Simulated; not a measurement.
# Hf3Si2: what a guessed cell relaxes into, part 2 of 4

Aim: relax a trial structure of Hf3Si2 and see where it ends.

DFT PBE, scalar-relativistic, plane waves, PAW. Earlier steps stand in the parts before.

### Step 3. Coarse relaxation

input.yaml

```yaml
crystal:
  lattice:
    - [4.02630665, 0.0, 0.0]
    - [0.0, 4.95311667, 0.0]
    - [0.0, 0.0, 5.97108862]
  atoms:
    - { symbol: Hf, position: [0.0, 0.0, 0.5] }
    - { symbol: Hf, position: [0.5, 0.0, 0.0] }
    - { symbol: Hf, position: [0.0, 0.0, 0.0] }
    - { symbol: Si, position: [0.5, 0.5, 0.5] }
    - { symbol: Si, position: [0.5, 0.0, 0.5] }
basis:
  ecutwfc: 420
kpoints:
  mp_grid: { grid: [4, 4, 4] }
hamiltonian:
  xc: pbe
scf:
  occupations: { method: gaussian, width: 0.1 }
  lower_state_search: "off"
output:
  forces: true
  stress: true
  eigenvalues: true
relax:
  adjacent_minimum: "off"
  f_tol: 0.04
  max_steps: 70
  cell: { stress_tol: 0.4 }
```

The run is started by

```
$ dft run input.yaml --threads 1 --pin off --max-ram 2560MiB --backend cpu --events-out ev --progress --plain --runs-dir out
```

The program printed:

```text
Warning: RAYON_NUM_THREADS=1 ignored (pool sized by the plan → 1); use --threads N
Engine: dft, aarch64-unknown-linux-gnu
Pseudopotentials: kind: paw
Pseudopotential: Hf, paw, valence charge 26, recommended cutoff 420 eV (normal), Hf.paw
Pseudopotential: Si, paw, valence charge 4, recommended cutoff 420 eV (normal), Si.paw
Functional definition: PBE
  parameter kappa = 0.804
  parameter beta = 0.06672455060314922
  exchange = pbe_x(kappa = kappa, mu = beta*pi^2/3)
  correlation = pbe_c(beta = beta)
Crystal: 5 atoms, lattice volume = 119.080 Å³
Basis set: ecut = 420 eV, 2323 PW (Γ), exchange–correlation on 54×72×80 points (8 copies of the dense FFT grid, shifted against one another)
Bands: 52, of which v1, the nominal top of the filled ones, is band 43 counted from 1 (42 counted from 0)
Symmetry: 8 space group operations
Space group: Pmmm (ITA 47), of the structure as read, at distance tolerance 4.9e-5 Å
k-points: 27 of 64
Non-local potential: Hf, projectors of the file, l = 0: 3, l = 1: 2, l = 2: 2, l = 3: 3
Non-local potential: Si, projectors of the file, l = 0: 2, l = 1: 2, l = 2: 2
PAW form: soft (Blöchl's): semilocal exchange-correlation on the pseudo side does not see the compensation charge
PAW one-centre angular grid: Hf, 590 points (default); XC on 64 Gauss nodes
PAW one-centre angular grid: Si, 110 points (default); XC on 64 Gauss nodes
Initial density: superposition of atomic densities (neutral atoms: chi_scale 0, normalization atom), corrected by the library's trained network
Initial wavefunctions: pseudopotential atomic-orbital guess
Functional: x = pbe(κ = 0.804, μ = 0.2195149727645171), c = pbe(β = 0.06672455060314922)
SCF iter   1: F=—  HF=-48418.296680 eV  |F-HF|=—  |Δ(HF+E_count)|=         —  Δρ=2.41e-2  dr2=1.44e0  ethr=1.77e-3  ⟨swp⟩=7.3  Hψ=6267  notcnv=0  defer=1
preconditioner: auto → LDOS  [metal: Δε(μ)=0.043 eV  Ē_g=15.468 eV  σ=0.100 eV  W_gap=0.24  n_scr=34 (ndim 8)  ℏωp=30.1 eV  f_vac=0.088  D(μ)=4.16/eV (n_scr^D=32)  β→1.0]
SCF iter   2: F=—  HF=-48418.018914 eV  |F-HF|=—  |Δ(HF+E_count)|=   2.78e-1  Δρ=1.25e-2  dr2=1.77e-1  ethr=1.68e-3  ⟨swp⟩=3.8  Hψ=3461  notcnv=0  defer=57
SCF iter   3: F=—  HF=-48417.999433 eV  |F-HF|=—  |Δ(HF+E_count)|=   1.95e-2  Δρ=4.94e-3  dr2=3.96e-2  ethr=2.06e-4  ⟨swp⟩=4.8  Hψ=3388  notcnv=0  defer=58
SCF iter   4: F=—  HF=-48417.969171 eV  |F-HF|=—  |Δ(HF+E_count)|=   3.03e-2  Δρ=1.40e-3  dr2=3.34e-3  ethr=4.61e-5  ⟨swp⟩=4.4  Hψ=2986  notcnv=0  defer=59
SCF iter   5: F=—  HF=-48417.968981 eV  |F-HF|=—  |Δ(HF+E_count)|=   1.90e-4  Δρ=4.50e-4  dr2=2.56e-4  ethr=3.89e-6  ⟨swp⟩=2.9  Hψ=2898  notcnv=0  defer=58
SCF iter   6: F=—  HF=-48417.969098 eV  |F-HF|=—  |Δ(HF+E_count)|=   1.18e-4  Δρ=1.03e-4  dr2=1.06e-5  ethr=2.98e-7  ⟨swp⟩=3.1  Hψ=3020  notcnv=0  defer=58
SCF iter   7: F=—  HF=-48417.969042 eV  |F-HF|=—  |Δ(HF+E_count)|=   5.64e-5  Δρ=5.12e-5  dr2=4.32e-6  ethr=1.23e-8  ⟨swp⟩=3.4  Hψ=3518  notcnv=0  defer=58
SCF iter   8: F=—  HF=-48417.969040 eV  |F-HF|=—  |Δ(HF+E_count)|=   2.22e-6  Δρ=1.77e-5  dr2=4.83e-7  ethr=5.02e-9  ⟨swp⟩=2.7  Hψ=2692  notcnv=0  defer=58
SCF iter   9: F=-48417.969040 eV  HF=-48417.969040 eV  |F-HF|=5.83e-8  |Δ(HF+E_count)|=   1.66e-7  Δρ=6.24e-6  dr2=8.89e-8  ethr=1.16e-10  ⟨swp⟩=15.9  Hψ=9136  notcnv=0
SCF 1 converged in 9 iterations: F = -48417.969040 eV  dr2 = 8.89e-8
relax step   1: F+E_penalty+E_count = -48417.96903998 eV  Δ(F+E_penalty+E_count) = +0.000e0 eV  max|allowed force component| = 5.059e-30 eV/Å  Δτ_max = 0.0000 Å  P = +34.587 GPa  Ω = 119.080 Å³  (9 SCF iters, dr2 threshold 1.00e-7 eV, accepted)
Crystal: 5 atoms, lattice volume = 123.839 Å³
Basis set: ecut = 420 eV, 2421 PW (Γ), exchange–correlation on 54×72×80 points (8 copies of the dense FFT grid, shifted against one another)
Initial density: handed on by an earlier stage of this run
Initial wavefunctions: those handed on with the density
iter 1 solved again at ethr=6.23e-4 eV; its pass at ethr=3.10e-3 eV (dr2=5.35e-1 eV) is discarded
SCF iter   1: F=—  HF=-48421.822046 eV  |F-HF|=—  |Δ(HF+E_count)|=         —  Δρ=1.34e-2  dr2=5.42e-1  ethr=6.23e-4  ⟨swp⟩=1.3  Hψ=6799  notcnv=0
preconditioner: auto → LDOS  [metal: Δε(μ)=0.045 eV  Ē_g=11.204 eV  σ=0.100 eV  W_gap=0.25  n_scr=34 (ndim 8)  ℏωp=26.4 eV  f_vac=0.088  D(μ)=4.70/eV (n_scr^D=38)  β→1.0]
SCF iter   2: F=—  HF=-48421.756165 eV  |F-HF|=—  |Δ(HF+E_count)|=   6.59e-2  Δρ=1.20e-2  dr2=2.22e-1  ethr=6.23e-4  ⟨swp⟩=2.9  Hψ=1984  notcnv=0
SCF iter   3: F=—  HF=-48421.733742 eV  |F-HF|=—  |Δ(HF+E_count)|=   2.24e-2  Δρ=1.70e-3  dr2=8.86e-3  ethr=2.58e-4  ⟨swp⟩=2.1  Hψ=2193  notcnv=0  defer=5
SCF iter   4: F=—  HF=-48421.732462 eV  |F-HF|=—  |Δ(HF+E_count)|=   1.28e-3  Δρ=9.51e-4  dr2=1.91e-3  ethr=1.03e-5  ⟨swp⟩=2.0  Hψ=2349  notcnv=0  defer=5
SCF iter   5: F=—  HF=-48421.732350 eV  |F-HF|=—  |Δ(HF+E_count)|=   1.12e-4  Δρ=4.96e-4  dr2=3.01e-4  ethr=2.22e-6  ⟨swp⟩=2.0  Hψ=2253  notcnv=0  defer=5
SCF iter   6: F=—  HF=-48421.732298 eV  |F-HF|=—  |Δ(HF+E_count)|=   5.18e-5  Δρ=3.37e-4  dr2=1.26e-4  ethr=3.50e-7  ⟨swp⟩=2.0  Hψ=2383  notcnv=0  defer=5
SCF iter   7: F=—  HF=-48421.732298 eV  |F-HF|=—  |Δ(HF+E_count)|=   4.57e-8  Δρ=2.52e-4  dr2=6.68e-5  ethr=1.46e-7  ⟨swp⟩=2.0  Hψ=1438  notcnv=0  defer=5
SCF iter   8: F=—  HF=-48421.732302 eV  |F-HF|=—  |Δ(HF+E_count)|=   3.31e-6  Δρ=1.72e-4  dr2=4.30e-5  ethr=7.77e-8  ⟨swp⟩=2.0  Hψ=1775  notcnv=0  defer=5
SCF iter   9: F=—  HF=-48421.732290 eV  |F-HF|=—  |Δ(HF+E_count)|=   1.15e-5  Δρ=9.61e-5  dr2=8.41e-6  ethr=5.00e-8  ⟨swp⟩=2.0  Hψ=2317  notcnv=0  defer=5
SCF iter  10: F=—  HF=-48421.732290 eV  |F-HF|=—  |Δ(HF+E_count)|=   1.42e-7  Δρ=2.78e-5  dr2=9.61e-7  ethr=9.77e-9  ⟨swp⟩=2.3  Hψ=2338  notcnv=0  defer=5
SCF iter  11: F=-48421.732290 eV  HF=-48421.732290 eV  |F-HF|=2.05e-8  |Δ(HF+E_count)|=   3.36e-8  Δρ=5.06e-6  dr2=3.56e-8  ethr=5.81e-10  ⟨swp⟩=10.0  Hψ=6986  notcnv=0
SCF 2 converged in 11 iterations: F = -48421.732290 eV  dr2 = 3.56e-8
relax step   2: F+E_penalty+E_count = -48421.73229039 eV  Δ(F+E_penalty+E_count) = -3.763e0 eV  max|allowed force component| = 1.199e-29 eV/Å  Δτ_max = 0.0000 Å  P = +23.759 GPa  Ω = 123.839 Å³  energy of the carried Pulay correction = -7.595e-3 eV  (11 SCF iters, dr2 threshold 5.00e-7 eV, accepted)
Crystal: 5 atoms, lattice volume = 127.479 Å³
Basis set: ecut = 420 eV, 2501 PW (Γ), exchange–correlation on 54×72×80 points (8 copies of the dense FFT grid, shifted against one another)
iter 1 solved again at ethr=7.33e-4 eV; its pass at ethr=3.10e-3 eV (dr2=6.31e-1 eV) is discarded
SCF iter   1: F=—  HF=-48424.760827 eV  |F-HF|=—  |Δ(HF+E_count)|=         —  Δρ=1.69e-2  dr2=6.30e-1  ethr=7.33e-4  ⟨swp⟩=1.7  Hψ=7154  notcnv=0
preconditioner: auto → LDOS  [metal: Δε(μ)=0.079 eV  Ē_g=10.971 eV  σ=0.100 eV  W_gap=0.42  n_scr=36 (ndim 8)  ℏωp=25.9 eV  f_vac=0.071  D(μ)=4.81/eV (n_scr^D=38)  β→1.0]
SCF iter   2: F=—  HF=-48424.725739 eV  |F-HF|=—  |Δ(HF+E_count)|=   3.51e-2  Δρ=1.47e-2  dr2=4.81e-1  ethr=7.33e-4  ⟨swp⟩=2.7  Hψ=2264  notcnv=0
SCF iter   3: F=—  HF=-48424.681292 eV  |F-HF|=—  |Δ(HF+E_count)|=   4.44e-2  Δρ=2.30e-3  dr2=8.89e-3  ethr=5.59e-4  ⟨swp⟩=1.6  Hψ=1658  notcnv=0  defer=10
SCF iter   4: F=—  HF=-48424.681536 eV  |F-HF|=—  |Δ(HF+E_count)|=   2.45e-4  Δρ=5.47e-4  dr2=5.93e-4  ethr=1.03e-5  ⟨swp⟩=2.0  Hψ=2428  notcnv=0  defer=11
SCF iter   5: F=—  HF=-48424.681610 eV  |F-HF|=—  |Δ(HF+E_count)|=   7.37e-5  Δρ=3.37e-4  dr2=2.93e-4  ethr=6.90e-7  ⟨swp⟩=2.0  Hψ=2493  notcnv=0  defer=11
SCF iter   6: F=—  HF=-48424.681750 eV  |F-HF|=—  |Δ(HF+E_count)|=   1.41e-4  Δρ=1.52e-4  dr2=5.60e-5  ethr=3.40e-7  ⟨swp⟩=2.0  Hψ=1905  notcnv=0  defer=11
SCF iter   7: F=—  HF=-48424.681751 eV  |F-HF|=—  |Δ(HF+E_count)|=   3.07e-7  Δρ=6.37e-5  dr2=6.08e-6  ethr=6.52e-8  ⟨swp⟩=2.3  Hψ=2158  notcnv=0  defer=11
SCF iter   8: F=—  HF=-48424.681751 eV  |F-HF|=—  |Δ(HF+E_count)|=   2.06e-7  Δρ=3.43e-5  dr2=1.51e-6  ethr=7.07e-9  ⟨swp⟩=2.4  Hψ=2287  notcnv=0  defer=11
SCF iter   9: F=—  HF=-48424.681751 eV  |F-HF|=—  |Δ(HF+E_count)|=   7.06e-8  Δρ=1.91e-5  dr2=5.22e-7  ethr=5.81e-10  ⟨swp⟩=10.5  Hψ=7160  notcnv=0
SCF iter  10: F=-48424.681750 eV  HF=-48424.681750 eV  |F-HF|=1.63e-7  |Δ(HF+E_count)|=   1.11e-7  Δρ=1.32e-5  dr2=2.09e-7  ethr=5.81e-10  ⟨swp⟩=5.9  Hψ=5487  notcnv=0
SCF 3 converged in 10 iterations: F = -48424.681750 eV  dr2 = 2.09e-7
relax step   3: F+E_penalty+E_count = -48424.68175024 eV  Δ(F+E_penalty+E_count) = -2.949e0 eV  max|allowed force component| = 1.040e-29 eV/Å  Δτ_max = 0.0000 Å  P = +17.833 GPa  Ω = 127.479 Å³  energy of the carried Pulay correction = -1.420e-2 eV  (10 SCF iters, dr2 threshold 5.00e-7 eV, accepted)
[... from here on, the SCF cycles and remarks between the steps are left out ...]
relax step   4: F+E_penalty+E_count = -48426.81842532 eV  Δ(F+E_penalty+E_count) = -2.137e0 eV  max|allowed force component| = 9.693e-30 eV/Å  Δτ_max = 0.0000 Å  P = +10.823 GPa  Ω = 130.969 Å³  energy of the carried Pulay correction = -2.070e-2 eV  (8 SCF iters, dr2 threshold 5.00e-7 eV, accepted)
relax step   5: F+E_penalty+E_count = -48428.23847215 eV  Δ(F+E_penalty+E_count) = -1.420e0 eV  max|allowed force component| = 2.059e-29 eV/Å  Δτ_max = 0.0000 Å  P = +5.242 GPa  Ω = 132.555 Å³  energy of the carried Pulay correction = -2.571e-2 eV  (8 SCF iters, dr2 threshold 5.00e-7 eV, accepted)
relax step   6: F+E_penalty+E_count = -48429.12528470 eV  Δ(F+E_penalty+E_count) = -8.868e-1 eV  max|allowed force component| = 4.039e-29 eV/Å  Δτ_max = 0.0000 Å  P = +2.562 GPa  Ω = 129.151 Å³  energy of the carried Pulay correction = -2.684e-2 eV  (7 SCF iters, dr2 threshold 5.00e-7 eV, accepted)
relax step   7: F+E_penalty+E_count = -48429.40277590 eV  Δ(F+E_penalty+E_count) = -2.775e-1 eV  max|allowed force component| = 4.071e-29 eV/Å  Δτ_max = 0.0000 Å  P = -0.231 GPa  Ω = 129.921 Å³  energy of the carried Pulay correction = -3.135e-2 eV  (7 SCF iters, dr2 threshold 5.00e-7 eV, accepted)
relax step   8: F+E_penalty+E_count = -48429.41609469 eV  Δ(F+E_penalty+E_count) = -1.332e-2 eV  max|allowed force component| = 4.118e-29 eV/Å  Δτ_max = 0.0000 Å  P = -0.082 GPa  Ω = 128.772 Å³  energy of the carried Pulay correction = -3.114e-2 eV  (6 SCF iters, dr2 threshold 5.00e-7 eV, accepted)
relax step   9: F+E_penalty+E_count = -48429.57614895 eV  Δ(F+E_penalty+E_count) = -1.601e-1 eV  max|allowed force component| = 4.145e-29 eV/Å  Δτ_max = 0.0000 Å  P = +1.220 GPa  Ω = 128.772 Å³  stress off target by 3.76e0 GPa  SCF on the basis re-selected at this cell (its energy is not comparable with the rows above)  (7 SCF iters)
relax step  10: F+E_penalty+E_count = -48429.60486590 eV  Δ(F+E_penalty+E_count) = -2.872e-2 eV  max|allowed force component| = 4.035e-29 eV/Å  Δτ_max = 0.0000 Å  P = -0.273 GPa  Ω = 131.092 Å³  energy of the carried Pulay correction = -5.149e-4 eV  (7 SCF iters, dr2 threshold 5.00e-7 eV, accepted)
relax step  11: F+E_penalty+E_count = -48429.60639592 eV  Δ(F+E_penalty+E_count) = -1.530e-3 eV  max|allowed force component| = 2.083e-29 eV/Å  Δτ_max = 0.0000 Å  P = +0.008 GPa  Ω = 130.478 Å³  energy of the carried Pulay correction = -3.958e-4 eV  (5 SCF iters, dr2 threshold 5.00e-7 eV, accepted)
Basis set: ecut = 420 eV, 2551 PW (Γ), exchange–correlation on 72×64×72 points (8 copies of the dense FFT grid, shifted against one another)
iter 1 solved again at ethr=5.48e-7 eV; its pass at ethr=3.10e-3 eV (dr2=4.71e-4 eV) is discarded
SCF iter   1: F=—  HF=-48429.606731 eV  |F-HF|=—  |Δ(HF+E_count)|=         —  Δρ=2.88e-5  dr2=5.43e-7  ethr=5.48e-7  ⟨swp⟩=3.0  Hψ=8427  notcnv=0
eigensolver tolerance schedule: the retry pair's looser diagonalisation over-reported the residual by 867.45 of it (diagonalisation noise at 0.18 of the residual, at the tolerance the schedule requests for it); recorded, not acted on — ethr = c·dr2/N_el stays at c = 1.0e-1
preconditioner: auto → LDOS  [metal: Δε(μ)=0.026 eV  Ē_g=10.950 eV  σ=0.100 eV  W_gap=0.14  n_scr=30 (ndim 8)  ℏωp=25.6 eV  f_vac=0.013  D(μ)=5.35/eV (n_scr^D=46)  β→1.0]
SCF iter   2: F=—  HF=-48429.606773 eV  |F-HF|=—  |Δ(HF+E_count)|=   4.15e-5  Δρ=8.80e-6  dr2=9.22e-8  ethr=6.31e-10  ⟨swp⟩=3.3  Hψ=3253  notcnv=0
SCF iter   3: F=—  HF=-48429.606773 eV  |F-HF|=—  |Δ(HF+E_count)|=   5.06e-8  Δρ=5.79e-6  dr2=5.80e-8  ethr=1.07e-10  ⟨swp⟩=2.9  Hψ=2773  notcnv=0
SCF iter   4: F=—  HF=-48429.606773 eV  |F-HF|=—  |Δ(HF+E_count)|=   3.26e-8  Δρ=2.40e-6  dr2=9.88e-9  ethr=6.75e-11  ⟨swp⟩=2.0  Hψ=2502  notcnv=0
SCF iter   5: F=-48429.606773 eV  HF=-48429.606773 eV  |F-HF|=9.90e-10  |Δ(HF+E_count)|=   4.82e-9  Δρ=6.24e-7  dr2=6.67e-10  ethr=3.72e-12  ⟨swp⟩=6.3  Hψ=6197  notcnv=0
SCF 12 converged in 5 iterations: F = -48429.606773 eV  dr2 = 6.67e-10
relax step  12: F+E_penalty+E_count = -48429.60677270 eV  Δ(F+E_penalty+E_count) = -3.768e-4 eV  max|allowed force component| = 2.935e-29 eV/Å  Δτ_max = 0.0000 Å  P = +0.006 GPa  Ω = 130.478 Å³  stress off target by 3.73e-2 GPa  SCF on the basis re-selected at this cell (its energy is not comparable with the rows above)  (5 SCF iters)
basis re-selected at this cell: Δ(F+E_penalty+E_count) = -3.768e-4 eV, ΔP = -0.002 GPa vs the last step (what re-selecting the basis moved, of the pressure what is left beyond the Pulay correction that the steps carried, after the strain that the cell walked since its last selection, with what the two solves' SCF thresholds leave and, on support functions, any second-order correction that the steps lacked; it is no measure of the basis error at this ecutwfc). The dense FFT grid was sized anew with the basis: this SCF ran on 36×32×36 points, the steps before it on 36×32×40, so part of this shift can come from that change (see relax.cell in the input reference). This SCF's stress stands 3.73e-2 GPa from its target on what of the cell is left free (relax.cell.stress_tol is 4.00e-1 GPa) and its largest allowed force component is 2.93e-29 eV/Å (relax.f_tol is 4.00e-2 eV/Å): within both
SCF converged after 5 iterations
Free energy (F): -48429.606773 eV
Harris-Foulkes:  -48429.606773 eV  (|F-HF|=9.90e-10)
Internal energy: -48429.580035 eV  (E = F + TS)
E sigma→0 (E₀):  -48429.593404 eV
Entropy (-TS):   -0.026738 eV (-5.348 meV/atom)
Fermi energy:    11.607803 eV
--- Per-component energies (eV) ---
  E_band       = -503.906266
  E_kinetic    = 1356.967022
  E_local      = -22106.407747  (includes V_loc(G=0)·N_el)
  E_nonlocal   = -3681.114185
  E_hartree    = 10276.433788
  E_xc         = -1008.582832
  E_vxc        = -889.378689  (∫ρ·V_xc dr)
  E_paw        = -21807.696915  (= ΣΔE_a)
  E_vpaw       = 4263.159201  (= ΣTr[D̂ρ^β])
  E_aug_tail   = 0.000010  (compensation charges beyond the density's cutoff)
  E_ewald      = -11459.179175
  E_smearing   = -0.026738  (= −TS)
  E_closure    = 0.000000  (closes the sum)
  Σ components = -48429.606773   (vs F -48429.606773, Δ=0.00e0)
--- Forces (eV/Å), atoms counted from 1 ---
  atom   1  Hf     0.00000000     0.00000000     0.00000000
  atom   2  Hf     0.00000000    -0.00000000     0.00000000
  atom   3  Hf     0.00000000     0.00000000     0.00000000
  atom   4  Si    -0.00000000     0.00000000     0.00000000
  atom   5  Si     0.00000000     0.00000000     0.00000000
  max |Σ_I F_I| component: 4.26e-29 eV/Å
--- Stress (GPa, compression-positive) ---
        0.014394       0.000000      -0.000000
        0.000000       0.037309      -0.000000
       -0.000000      -0.000000      -0.033527
  P = ⅓ Tr σ = 0.0061 GPa (0.061 kbar)
--- Band table (eV; the first three rows and the last of 27) ---
  k-point 0: bands = ["-50.6798", "-50.6494", "-50.2405", "-20.0161", "-20.0140", "-19.4911", "-19.4268", "-19.3131", "-19.3126", "-19.0205", "-18.2331", "-18.2303", "-0.6871", "-0.6844", "-0.6839", "-0.6811", "-0.6673", "-0.6665", "-0.6441", "-0.6433", "-0.6422", "-0.6349", "-0.6097", "-0.6096", "-0.5951", "-0.5950", "-0.2878", "-0.2744", "-0.2742", "-0.2510", "-0.2382", "-0.2168", "-0.2167", "0.8645", "7.3429", "7.4921", "7.8383", "8.7995", "8.8013", "8.8929", "9.5321", "10.6828", "10.6843", "11.1678", "11.4161", "12.8890", "12.8927", "13.3676", "13.8780", "14.7393", "14.7405", "15.2163"]
  k-point 1: bands = ["-50.6728", "-50.6501", "-50.2473", "-20.0105", "-19.7883", "-19.4775", "-19.4290", "-19.3178", "-19.3141", "-19.0330", "-18.5050", "-18.2324", "-0.6858", "-0.6846", "-0.6840", "-0.6816", "-0.6665", "-0.6665", "-0.6426", "-0.6423", "-0.6412", "-0.6361", "-0.6094", "-0.6066", "-0.5972", "-0.5963", "-0.2905", "-0.2797", "-0.2754", "-0.2515", "-0.2416", "-0.2282", "-0.2213", "1.0398", "6.8949", "7.2202", "8.0782", "8.2630", "8.9198", "9.9263", "9.9747", "10.8289", "11.1594", "11.2404", "11.7534", "12.6170", "13.0571", "13.4746", "13.5908", "13.6414", "14.7427", "15.0365"]
  k-point 2: bands = ["-50.6648", "-50.6516", "-50.2543", "-20.0048", "-19.4608", "-19.4336", "-19.3606", "-19.3227", "-19.3090", "-19.0461", "-18.9850", "-18.2345", "-0.6852", "-0.6836", "-0.6833", "-0.6832", "-0.6664", "-0.6658", "-0.6421", "-0.6393", "-0.6393", "-0.6392", "-0.6088", "-0.6009", "-0.6001", "-0.5991", "-0.2935", "-0.2864", "-0.2769", "-0.2520", "-0.2446", "-0.2374", "-0.2257", "1.2370", "6.2584", "7.1113", "8.0812", "8.4102", "9.3141", "10.5406", "10.6825", "11.0255", "11.2510", "11.9837", "12.0579", "12.3019", "12.4961", "12.9429", "12.9519", "13.5538", "14.5244", "14.8974"]
  k-point 26: bands = ["-50.6515", "-50.6508", "-50.2693", "-19.4399", "-19.4391", "-19.3709", "-19.3356", "-19.2808", "-19.2788", "-19.0827", "-19.0222", "-19.0220", "-0.6900", "-0.6842", "-0.6835", "-0.6780", "-0.6663", "-0.6631", "-0.6398", "-0.6398", "-0.6380", "-0.6380", "-0.6158", "-0.6025", "-0.5930", "-0.5897", "-0.2989", "-0.2860", "-0.2859", "-0.2536", "-0.2527", "-0.2481", "-0.2481", "3.1335", "3.1856", "7.4814", "7.4822", "9.5682", "9.5689", "10.4948", "10.8231", "12.2287", "12.2335", "12.4879", "13.3906", "13.3910", "13.4260", "13.4500", "13.4869", "13.5323", "13.8061", "13.8069"]
--- Relaxed structure (10 steps of the walk, 10 accepted, 2 SCFs on fresh bases) ---
  F+E_penalty+E_count = -48429.60677270 eV   max|allowed force component| = 2.935e-29 eV/Å   (the final SCF, on the basis selected at the relaxed cell)
  cell:  # Å, volume = 130.4776 Å³
    - [5.36573712087688, 1.601775272503004e-32, 8.166492625491947e-33]
    - [1.97048573134101e-32, 4.5301365369109226, -5.126068035036817e-17]
    - [1.2111062425259854e-32, -6.179585208388418e-17, 5.367785157328693]
  atoms:
    - { symbol: Hf, position: [1.269413852860739e-36, 7.703719777548943e-34, 0.5] }
    - { symbol: Hf, position: [0.5, -5.444216683041828e-37, 8.552847072295026e-50] }
    - { symbol: Hf, position: [1.1759887302950893e-36, -5.252874063132618e-37, 0.0] }
    - { symbol: Si, position: [0.5, 0.5, 0.5] }
    - { symbol: Si, position: [0.5, 7.703719777548943e-34, 0.5] }
```

It took 2.1 min on 1 thread of Arm Neoverse V2, shared host; peak memory 0.46 GiB.

Relaxation path:

```csv
step,energy from step 1 (eV/cell),largest force component (eV/Å),pressure (GPa),volume (Å³)
1,0.0000,0.0000,34.59,119.08
2,-3.7632,0.0000,23.76,123.84
3,-6.7127,0.0000,17.83,127.48
4,-8.8494,0.0000,10.82,130.97
5,-10.2694,0.0000,5.24,132.56
6,-11.1562,0.0000,2.56,129.15
7,-11.4337,0.0000,-0.23,129.92
8,-11.4471,0.0000,-0.08,128.77
9,-11.6071,0.0000,1.22,128.77
10,-11.6358,0.0000,-0.27,131.09
11,-11.6374,0.0000,0.01,130.48
12,-11.6377,0.0000,0.01,130.48
```

Step 1 is the start. Steps 9, 12 each repeat the geometry before them on a plane-wave basis chosen anew, so the energy can jump there without any move.

|  | before | after | change |
| --- | --- | --- | --- |
| a (Å) | 4.026 | 5.366 | +33.3 % |
| b (Å) | 4.953 | 4.530 | -8.5 % |
| c (Å) | 5.971 | 5.368 | -10.1 % |
| volume (Å³/atom) | 23.82 | 26.10 | +9.6 % |
| shortest distance (Å) | 2.013 | 2.265 | +12.5 % |
| space group (0.01 Å) | Pmmm | P4/mmm | changed |

The run keeps the 8 symmetry operations of the start, so it could not have lowered the symmetry.

[end of part 2 of 4]
